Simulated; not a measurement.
# NaPr: what a guessed cell relaxes into, part 3 of 3

Where does this trial cell of NaPr go when cell and atoms are let free?

DFT PBE, scalar-relativistic, plane waves, PAW; 4f electrons in the core of a trivalent norm-conserving potential. Earlier steps stand in the parts before.

**4. Relaxation on the finer mesh**

The end of the coarse run is made exact in the group found at a tolerance of 0.06 Å and reduced to its primitive cell.

input.yaml reads:

```yaml
crystal:
  lattice:
    - [0.0, 3.3063169408, 3.3063169408]
    - [3.3063169408, 0.0, 3.3063169408]
    - [3.3063169408, 3.3063169408, 0.0]
  atoms:
    - { symbol: Na, position: [0.0, 0.0, 0.0] }
    - { symbol: Pr, position: [0.5, 0.5, 0.5] }
basis:
  ecutwfc: 660
kpoints:
  mp_grid: { grid: [14, 14, 14] }
hamiltonian:
  xc: pbe
  pseudopotentials:
    kind: paw
    paw: { Pr: "pseudopotentials/pbe/nc/lanthanide_3plus/Pr.nc.paw" }
scf:
  occupations: { method: gaussian, width: 0.1 }
output:
  forces: true
  stress: true
  eigenvalues: true
  write_density: true
  write_potential: true
  elf: true
  volumetric_format: npy
relax:
  adjacent_minimum: "off"
  f_tol: 0.01
  max_steps: 80
  cell: { stress_tol: 0.05 }
```

The run is started by

```
> dft run input.yaml --threads 1 --pin off --max-ram 2560MiB --backend cpu --events-out ev --progress --plain --runs-dir out
```

The log of the run:

```text
Warning: RAYON_NUM_THREADS=1 ignored (pool sized by the plan → 1); use --threads N
Pr: read from a norm-conserving record beside PAW files; such a site has no one-centre terms, and under a hybrid no exact exchange with its core (scaled_semilocal), whatever hamiltonian.pseudopotentials.frozen_core_exchange says
Engine: dft, x86_64-unknown-linux-gnu
Pseudopotentials: kind: paw
Pseudopotential: Na, paw, valence charge 9, recommended cutoff 420 eV (normal), Na.paw
Pseudopotential: Pr, nc, valence charge 11, recommended cutoff 653.07327 eV (normal), <dir>
Functional definition: PBE
  parameter kappa = 0.804
  parameter beta = 0.06672455060314922
  exchange = pbe_x(kappa = kappa, mu = beta*pi^2/3)
  correlation = pbe_c(beta = beta)
Crystal: 2 atoms, lattice volume = 72.288 Å³
Basis set: ecut = 660 eV, 2733 PW (Γ), exchange–correlation on 80×80×80 points (8 copies of the dense FFT grid, shifted against one another)
Bands: 14, of which v1, the nominal top of the filled ones, is band 10 counted from 1 (9 counted from 0)
Symmetry: 48 space group operations
Space group: Fm-3m (ITA 225), of the structure as read, at distance tolerance 4.2e-5 Å
k-points: 104 of 2744
Non-local potential: Na, projectors of the file, l = 0: 3, l = 1: 2, l = 2: 1
Non-local potential: Pr, projectors of the file, l = 0: 2, l = 1: 2, l = 2: 2, l = 3: 1
PAW form: soft (Blöchl's): semilocal exchange-correlation on the pseudo side does not see the compensation charge
PAW one-centre angular grid: Na, 110 points (default); XC on 64 Gauss nodes
Initial density: superposition of atomic densities (chi_scale 0.1, normalization cell, long waves kept (reshape's long-wave potential 0.00 eV rms))
Initial wavefunctions: pseudopotential atomic-orbital guess
Functional: x = pbe(κ = 0.804, μ = 0.2195149727645171), c = pbe(β = 0.06672455060314922)
SCF iter   1: F=—  HF=-2487.659335 eV  |F-HF|=—  |Δ(HF+E_count)|=         —  Δρ=8.81e-3  dr2=1.16e-1  ethr=3.10e-3  ⟨swp⟩=4.8  Hψ=6662  notcnv=0
preconditioner: auto → Kerker (q_TF=auto, 2.202 Å⁻¹)  [metal: Δε(μ)=0.009 eV  Ē_g=2.523 eV  σ=0.100 eV  W_gap=0.05  n_scr=14 (ndim 8)  ℏωp=8.7 eV  f_vac=0.000  D(μ)=3.73/eV (n_scr^D=26)]
SCF iter   2: F=—  HF=-2487.645713 eV  |F-HF|=—  |Δ(HF+E_count)|=   1.36e-2  Δρ=5.86e-3  dr2=5.50e-2  ethr=5.80e-4  ⟨swp⟩=1.2  Hψ=2306  notcnv=0
SCF iter   3: F=—  HF=-2487.634820 eV  |F-HF|=—  |Δ(HF+E_count)|=   1.09e-2  Δρ=1.27e-3  dr2=1.13e-3  ethr=2.75e-4  ⟨swp⟩=2.5  Hψ=2464  notcnv=0
SCF iter   4: F=—  HF=-2487.634600 eV  |F-HF|=—  |Δ(HF+E_count)|=   2.20e-4  Δρ=4.50e-4  dr2=1.90e-4  ethr=5.65e-6  ⟨swp⟩=2.7  Hψ=2005  notcnv=0
SCF iter   5: F=—  HF=-2487.634574 eV  |F-HF|=—  |Δ(HF+E_count)|=   2.56e-5  Δρ=1.45e-4  dr2=1.20e-5  ethr=9.50e-7  ⟨swp⟩=2.3  Hψ=2309  notcnv=0
SCF iter   6: F=—  HF=-2487.634571 eV  |F-HF|=—  |Δ(HF+E_count)|=   2.99e-6  Δρ=3.11e-5  dr2=1.62e-6  ethr=5.99e-8  ⟨swp⟩=2.1  Hψ=2337  notcnv=0
SCF iter   7: F=-2487.634571 eV  HF=-2487.634571 eV  |F-HF|=1.95e-8  |Δ(HF+E_count)|=   4.57e-7  Δρ=6.29e-6  dr2=4.81e-8  ethr=5.00e-10  ⟨swp⟩=8.1  Hψ=10803  notcnv=0
SCF 1 converged in 7 iterations: F = -2487.634571 eV  dr2 = 4.81e-8
relax step   1: F+E_penalty+E_count = -2487.63457050 eV  Δ(F+E_penalty+E_count) = +0.000e0 eV  max|allowed force component| = 4.503e-29 eV/Å  Δτ_max = 0.0000 Å  P = +0.322 GPa  Ω = 72.288 Å³  (7 SCF iters, dr2 threshold 1.00e-7 eV, accepted)
Crystal: 2 atoms, lattice volume = 73.001 Å³
Basis set: ecut = 660 eV, 2741 PW (Γ), exchange–correlation on 80×80×80 points (8 copies of the dense FFT grid, shifted against one another)
Initial density: handed on by an earlier stage of this run
Initial wavefunctions: those handed on with the density
iter 1 solved again at ethr=1.58e-6 eV; its pass at ethr=3.10e-3 eV (dr2=3.15e-4 eV) is discarded
SCF iter   1: F=—  HF=-2487.635557 eV  |F-HF|=—  |Δ(HF+E_count)|=         —  Δρ=1.37e-4  dr2=2.69e-5  ethr=1.58e-6  ⟨swp⟩=2.7  Hψ=8490  notcnv=0
preconditioner: auto → Kerker (q_TF=auto, 2.199 Å⁻¹)  [metal: Δε(μ)=0.006 eV  Ē_g=2.413 eV  σ=0.100 eV  W_gap=0.03  n_scr=14 (ndim 8)  ℏωp=8.7 eV  f_vac=0.000  D(μ)=3.93/eV (n_scr^D=26)]
SCF iter   2: F=—  HF=-2487.635552 eV  |F-HF|=—  |Δ(HF+E_count)|=   4.84e-6  Δρ=9.25e-5  dr2=1.41e-5  ethr=1.34e-7  ⟨swp⟩=1.3  Hψ=1624  notcnv=0
SCF iter   3: F=—  HF=-2487.635547 eV  |F-HF|=—  |Δ(HF+E_count)|=   5.51e-6  Δρ=2.66e-5  dr2=1.28e-6  ethr=7.05e-8  ⟨swp⟩=2.0  Hψ=1602  notcnv=0
SCF iter   4: F=-2487.635546 eV  HF=-2487.635546 eV  |F-HF|=1.15e-8  |Δ(HF+E_count)|=   5.74e-7  Δρ=1.10e-5  dr2=6.41e-8  ethr=1.00e-9  ⟨swp⟩=7.4  Hψ=10401  notcnv=0
SCF 2 converged in 4 iterations: F = -2487.635546 eV  dr2 = 6.41e-8
relax step   2: F+E_penalty+E_count = -2487.63554625 eV  Δ(F+E_penalty+E_count) = -9.758e-4 eV  max|allowed force component| = 1.295e-29 eV/Å  Δτ_max = 0.0000 Å  P = +0.122 GPa  Ω = 73.001 Å³  energy of the carried Pulay correction = -8.715e-6 eV  (4 SCF iters, dr2 threshold 2.00e-7 eV, accepted)
Crystal: 2 atoms, lattice volume = 73.442 Å³
iter 1 solved again at ethr=5.72e-7 eV; its pass at ethr=3.10e-3 eV (dr2=1.14e-4 eV) is discarded
SCF iter   1: F=—  HF=-2487.635716 eV  |F-HF|=—  |Δ(HF+E_count)|=         —  Δρ=8.04e-5  dr2=1.11e-5  ethr=5.72e-7  ⟨swp⟩=2.7  Hψ=8497  notcnv=0
preconditioner: auto → Kerker (q_TF=auto, 2.197 Å⁻¹)  [metal: Δε(μ)=0.003 eV  Ē_g=2.401 eV  σ=0.100 eV  W_gap=0.02  n_scr=14 (ndim 8)  ℏωp=8.7 eV  f_vac=0.000  D(μ)=3.97/eV (n_scr^D=26)]
SCF iter   2: F=—  HF=-2487.635713 eV  |F-HF|=—  |Δ(HF+E_count)|=   2.88e-6  Δρ=5.66e-5  dr2=5.92e-6  ethr=5.53e-8  ⟨swp⟩=1.3  Hψ=1606  notcnv=0
SCF iter   3: F=—  HF=-2487.635711 eV  |F-HF|=—  |Δ(HF+E_count)|=   2.37e-6  Δρ=1.80e-5  dr2=6.33e-7  ethr=2.96e-8  ⟨swp⟩=2.0  Hψ=1592  notcnv=0
SCF iter   4: F=-2487.635711 eV  HF=-2487.635711 eV  |F-HF|=4.96e-9  |Δ(HF+E_count)|=   2.85e-7  Δρ=6.35e-6  dr2=1.87e-8  ethr=1.85e-10  ⟨swp⟩=6.6  Hψ=9575  notcnv=0
SCF 3 converged in 4 iterations: F = -2487.635711 eV  dr2 = 1.87e-8
relax step   3: F+E_penalty+E_count = -2487.63571051 eV  Δ(F+E_penalty+E_count) = -1.643e-4 eV  max|allowed force component| = 1.026e-29 eV/Å  Δτ_max = 0.0000 Å  P = +0.002 GPa  Ω = 73.442 Å³  energy of the carried Pulay correction = -1.405e-5 eV  (4 SCF iters, dr2 threshold 3.70e-8 eV, accepted)
Initial wavefunctions: pseudopotential atomic-orbital guess (no wavefunctions were taken with the density)
iter 1 solved again at ethr=2.69e-8 eV; its pass at ethr=3.10e-3 eV (dr2=5.37e-6 eV) is discarded
SCF iter   1: F=—  HF=-2487.635716 eV  |F-HF|=—  |Δ(HF+E_count)|=         —  Δρ=3.05e-5  dr2=2.77e-8  ethr=2.69e-8  ⟨swp⟩=4.0  Hψ=11956  notcnv=0
SCF iter   2: F=—  HF=-2487.635722 eV  |F-HF|=—  |Δ(HF+E_count)|=   5.62e-6  Δρ=1.55e-5  dr2=1.02e-8  ethr=1.39e-10  ⟨swp⟩=2.3  Hψ=2342  notcnv=0
SCF iter   3: F=—  HF=-2487.635723 eV  |F-HF|=—  |Δ(HF+E_count)|=   1.72e-6  Δρ=1.51e-6  dr2=5.00e-10  ethr=5.11e-11  ⟨swp⟩=2.8  Hψ=2433  notcnv=0
SCF iter   4: F=—  HF=-2487.635723 eV  |F-HF|=—  |Δ(HF+E_count)|=   1.28e-8  Δρ=4.36e-7  dr2=9.74e-11  ethr=2.50e-12  ⟨swp⟩=2.0  Hψ=1997  notcnv=0
SCF iter   5: F=-2487.635723 eV  HF=-2487.635723 eV  |F-HF|=4.59e-11  |Δ(HF+E_count)|=  5.79e-10  Δρ=1.33e-7  dr2=5.26e-12  ethr=1.00e-12  ⟨swp⟩=6.0  Hψ=6651  notcnv=0
SCF 4 converged in 5 iterations: F = -2487.635723 eV  dr2 = 5.26e-12
relax step   4: F+E_penalty+E_count = -2487.63572331 eV  Δ(F+E_penalty+E_count) = -1.280e-5 eV  max|allowed force component| = 6.344e-30 eV/Å  Δτ_max = 0.0000 Å  P = +0.002 GPa  Ω = 73.442 Å³  stress off target by 2.09e-3 GPa  SCF on the basis re-selected at this cell (its energy is not comparable with the rows above)  (5 SCF iters)
basis re-selected at this cell: Δ(F+E_penalty+E_count) = -1.280e-5 eV, ΔP = -0.000 GPa vs the last step (what re-selecting the basis moved, of the pressure what is left beyond the Pulay correction that the steps carried, after the strain that the cell walked since its last selection, with what the two solves' SCF thresholds leave and, on support functions, any second-order correction that the steps lacked; it is no measure of the basis error at this ecutwfc). This SCF's stress stands 2.09e-3 GPa from its target on what of the cell is left free (relax.cell.stress_tol is 5.00e-2 GPa) and its largest allowed force component is 6.34e-30 eV/Å (relax.f_tol is 1.00e-2 eV/Å): within both
SCF converged after 5 iterations
Free energy (F): -2487.635723 eV
Harris-Foulkes:  -2487.635723 eV  (|F-HF|=4.59e-11)
Internal energy: -2487.615878 eV  (E = F + TS)
E sigma→0 (E₀):  -2487.625801 eV
Entropy (-TS):   -0.019845 eV (-9.923 meV/atom)
Fermi energy:    6.099654 eV
--- Per-component energies (eV) ---
  E_band       = -322.448264
  E_kinetic    = 351.097287
  E_local      = -1903.087152  (includes V_loc(G=0)·N_el)
  E_nonlocal   = 177.737756
  E_hartree    = 656.399689
  E_xc         = -269.839541
  E_vxc        = -221.180904  (∫ρ·V_xc dr)
  E_paw        = -263.165962  (= ΣΔE_a)
  E_vpaw       = -39.814651  (= ΣTr[D̂ρ^β])
  E_aug_tail   = 0.000002  (compensation charges beyond the density's cutoff)
  E_ewald      = -1236.757957
  E_smearing   = -0.019845  (= −TS)
  E_closure    = 0.000000  (closes the sum)
  Σ components = -2487.635723   (vs F -2487.635723, Δ=0.00e0)
--- Forces (eV/Å), atoms counted from 1 ---
  atom   1  Na    -0.00000000     0.00000000    -0.00000000
  atom   2  Pr     0.00000000    -0.00000000     0.00000000
  max |Σ_I F_I| component: 1.26e-29 eV/Å
--- Stress (GPa, compression-positive) ---
        0.002094       0.000000       0.000000
        0.000000       0.002094       0.000000
        0.000000       0.000000       0.002094
  P = ⅓ Tr σ = 0.0021 GPa (0.021 kbar)
--- Band table (eV; the first three rows and the last of 104) ---
  k-point 0: bands = ["-46.2394", "-31.2853", "-18.1804", "-18.1804", "-18.1804", "-13.1020", "-13.1020", "-13.1020", "2.5565", "6.7930", "6.7930", "6.7930", "7.5040", "7.5040"]
  k-point 1: bands = ["-46.2394", "-31.2851", "-18.1805", "-18.1804", "-18.1804", "-13.1072", "-13.1030", "-13.1030", "2.6255", "6.7304", "6.8257", "6.8257", "7.4813", "7.4813"]
  k-point 2: bands = ["-46.2394", "-31.2844", "-18.1806", "-18.1803", "-18.1803", "-13.1218", "-13.1056", "-13.1056", "2.8276", "6.5681", "6.8919", "6.8919", "7.4573", "7.4573"]
  k-point 103: bands = ["-46.2393", "-31.2788", "-18.1850", "-18.1843", "-18.1803", "-13.1699", "-13.1582", "-13.1442", "5.3298", "5.8225", "6.0484", "6.9183", "8.8537", "8.9102"]
--- Relaxed structure (3 steps of the walk, 3 accepted, 1 SCFs on fresh bases) ---
  F+E_penalty+E_count = -2487.63572331 eV   max|allowed force component| = 6.344e-30 eV/Å   (the final SCF, on the basis selected at the relaxed cell)
  cell:  # Å, volume = 73.4423 Å³
    - [-1.49039631962196e-33, 3.3238291047247435, 3.3238291047247435]
    - [3.3238291047247435, 2.2929174148030157e-33, 3.3238291047247435]
    - [3.3238291047247435, 3.3238291047247435, 1.3630120187995707e-33]
  atoms:
    - { symbol: Na, position: [-2.1236982765553584e-35, 2.0023440893229298e-35, 1.516927340404253e-35] }
    - { symbol: Pr, position: [0.5, 0.5, 0.5] }
```

Wall time 92 s (1 thread of AMD EPYC (Zen 3), shared host); peak memory 0.5 GiB.

Step by step:

```csv
step,energy from step 1 (eV/cell),largest force component (eV/Å),pressure (GPa),volume (Å³)
1,0.0000,0.0000,0.32,72.29
2,-0.0010,0.0000,0.12,73.00
3,-0.0011,0.0000,0.00,73.44
4,-0.0012,0.0000,0.00,73.44
```

Step 1 is the start. Step 4 repeats the geometry before it on a plane-wave basis chosen anew for that cell, so its energy need not be comparable with the rows above.

Lengths and angles in the start's conventional setting:

|  | before | after | change |
| --- | --- | --- | --- |
| a (Å) | 6.613 | 6.648 | +0.5 % |
| b (Å) | 6.613 | 6.648 | +0.5 % |
| c (Å) | 6.613 | 6.648 | +0.5 % |
| volume (Å³/atom) | 36.14 | 36.72 | +1.6 % |
| shortest distance (Å) | 3.306 | 3.324 | +0.5 % |
| space group (0.01 Å) | Fm-3m | Fm-3m | same |

The run keeps the 48 symmetry operations of the start, so it could not have lowered the symmetry.

The maps below are laid out on this run's own conventional cell (a, b, c = 6.648, 6.648, 6.648 Å).

Density in a lattice plane of the grid's cell (edges 6.65 and 6.65 Å, at 0.000 of the third edge), which holds Na and Pr.

Values in e/Å³, 12 rows by 12 columns:
```
 3.54  0.51  0.07  0.07  0.29  1.60  1.84  1.59  0.29  0.07  0.07  0.49
 0.09  0.07  0.06  0.06  0.10  0.29  0.51  0.29  0.10  0.06  0.06  0.07
 0.08  0.07  0.06  0.05  0.06  0.07  0.08  0.07  0.06  0.05  0.06  0.07
 0.51  0.29  0.10  0.06  0.06  0.07  0.09  0.07  0.06  0.06  0.10  0.29
 1.84  1.60  0.29  0.07  0.07  0.51  3.54  0.49  0.07  0.07  0.29  1.59
 0.14  1.84  0.51  0.08  0.09  3.54 20.73  3.54  0.09  0.08  0.51  1.84
 1.84  1.59  0.29  0.07  0.07  0.49  3.54  0.51  0.07  0.07  0.29  1.60
 0.51  0.29  0.10  0.06  0.06  0.07  0.09  0.07  0.06  0.06  0.10  0.29
 0.08  0.07  0.06  0.05  0.06  0.07  0.08  0.07  0.06  0.05  0.06  0.07
 0.09  0.07  0.06  0.06  0.10  0.29  0.51  0.29  0.10  0.06  0.06  0.07
 3.54  0.49  0.07  0.07  0.29  1.59  1.84  1.60  0.29  0.07  0.07  0.51
20.73  3.54  0.09  0.08  0.51  1.84  0.14  1.84  0.51  0.08  0.09  3.54
```
Columns run along the first of these edges and rows up along the second, over one cell in 12 and 12 even steps from the bottom left corner. Atoms in the plane (fractional): Na at (0.00, 0.00), Na at (0.50, 0.50), Pr at (0.00, 0.50), Pr at (0.50, 1.00).

ELF in the same plane.

Values, 12 rows by 12 columns:
```
0.59 0.33 0.08 0.13 0.36 0.86 0.72 0.86 0.36 0.13 0.08 0.33
0.05 0.08 0.34 0.28 0.13 0.36 0.55 0.36 0.13 0.28 0.34 0.08
0.10 0.13 0.28 0.40 0.28 0.13 0.10 0.13 0.28 0.40 0.28 0.13
0.55 0.36 0.13 0.28 0.34 0.08 0.05 0.08 0.34 0.28 0.13 0.36
0.72 0.86 0.36 0.13 0.08 0.33 0.59 0.33 0.08 0.13 0.36 0.86
0.04 0.72 0.55 0.10 0.05 0.59 0.15 0.59 0.05 0.10 0.55 0.72
0.72 0.86 0.36 0.13 0.08 0.33 0.59 0.33 0.08 0.13 0.36 0.86
0.55 0.36 0.13 0.28 0.34 0.08 0.05 0.08 0.34 0.28 0.13 0.36
0.10 0.13 0.28 0.40 0.28 0.13 0.10 0.13 0.28 0.40 0.28 0.13
0.05 0.08 0.34 0.28 0.13 0.36 0.55 0.36 0.13 0.28 0.34 0.08
0.59 0.33 0.08 0.13 0.36 0.86 0.72 0.86 0.36 0.13 0.08 0.33
0.15 0.59 0.05 0.10 0.55 0.72 0.04 0.72 0.55 0.10 0.05 0.59
```
Columns run along the first of these edges and rows up along the second, over one cell in 12 and 12 even steps from the bottom left corner. Atoms in the plane (fractional): Na at (0.00, 0.00), Na at (0.50, 0.50), Pr at (0.00, 0.50), Pr at (0.50, 1.00).

Both are smooth fields of the valence electrons: close to the nuclei they are not physical.

Outside the cores ELF peaks at 0.64 between the atoms, 2.7 Å from Na.

**5. The same system, input altered**

input.yaml reads:

```yaml
crystal:
  lattice:
    - [0.0, 3.3238291047, 3.3238291047]
    - [3.3238291047, 0.0, 3.3238291047]
    - [3.3238291047, 3.3238291047, 0.0]
  atoms:
    - { symbol: Na, position: [0.0, 0.0, 0.0] }
    - { symbol: Pr, position: [0.5, 0.5, 0.5] }
basis:
  ecutwfc: 660
  ecutrho_ratio: 0
kpoints:
  mp_grid: { grid: [14, 14, 14] }
hamiltonian:
  xc: pbe
  pseudopotentials:
    kind: paw
    paw: { Pr: "pseudopotentials/pbe/nc/lanthanide_3plus/Pr.nc.paw" }
scf:
  occupations: { method: gaussian, width: 0.1 }
  max_iter: 100
output:
  forces: true
  eigenvalues: true
  stress: true
```

The run is started by

```
> dft run input.yaml --threads 1 --pin off --max-ram 2560MiB --backend cpu --events-out ev --progress --plain --runs-dir out
```

The log of the run:

```text
Error: invalid value for `basis.ecutrho_ratio`: must be in [1, 1024]; got 0
```

Wall time 0.12 s (1 thread of AMD EPYC (Zen 3), shared host); peak memory 0.074 GiB.

**6. Diagnosis**

Nothing was computed: the input was turned down at the start. The line that matters: «invalid value for `basis.ecutrho_ratio`: must be in [1, 1024]; got 0»

Look at the input: basis.ecutrho_ratio is 0. The program checks this value's range before starting, and it fails the check.

Remedy: delete basis.ecutrho_ratio (the default then holds).

**7. What came out**

This closing draws on all 3 parts. Changes of volume or cell count from the first structure of part 1.

| quantity | value |
| --- | --- |
| symmetry at the end (tolerance 0.05 Å) | space group Fm-3m (No. 225) |
| conventional cell | a = 6.648 Å, b = 6.648 Å, c = 6.648 Å, α = 90.00°, β = 90.00°, γ = 90.00° |
| volume | 36.72 Å³/atom |
| energy over the elements | +0.68 eV/atom |
| gap on the mesh | none (metal) |

In words: The space group Fm-3m (No. 225) is kept, and the volume per atom grows by 70.5 % from the first guess. The formation energy is positive, so the separate elements lie lower. No finished test with a distortion of lower symmetry is shown, so the end may be a saddle point. The runs treat Pr without spin-orbit coupling. The lanthanide's 4f electrons sit in the core of its potential, so it is trivalent by construction and shows no f bands or moments.

